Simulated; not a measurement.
# TiHBr: one candidate of a structure search, part 3 of 3

Aim: relax a trial structure of TiHBr and see where it ends.

DFT PBE+D3(BJ), scalar-relativistic, plane waves, PAW. The steps go on from the part before.

**6. Outcome**

The summary covers parts 1 to 3. Changes of volume or cell count from the first structure of part 1.

```
                                                              quantity                                                                        value
                                symmetry at the end (tolerance 0.05 Å)                                                    space group R3m (No. 160)
                                                     conventional cell  a = 3.202 Å, b = 3.202 Å, c = 13.759 Å, α = 90.00°, β = 90.00°, γ = 120.00°
                                                                volume                                                                13.57 Å³/atom
energy over the elements (uncorrected; H, N, O, F and Cl as molecules)                                                                -0.48 eV/atom
                                                       gap on the mesh                                                                 none (metal)
```

The space group R3m (No. 160) is kept, and the volume per atom shrinks by 20.8 % from the first guess. A negative formation energy is needed for stability but isn't enough; other structures and compounds were not set against it here. No finished test with a distortion of lower symmetry is shown, so the end may be a saddle point. Other magnetic orders were not searched.

Time and hardware: 4 of the runs behind this (inputs of 3 atoms) took 18 s to 7.7 min of wall time each, on one thread of Arm Neoverse N1. Among them: PBE+D3(BJ) single point, 18 s; PBE+D3(BJ) cell relaxation (2 runs), 2 to 7.7 min each. Launch command: `dft run input.yaml --threads 1 --pin off --max-ram 2560MiB --backend cpu --events-out ev --progress --plain --runs-dir out`. Each time covers all that its run computed. The hosts were shared with other jobs. The program was a development build.
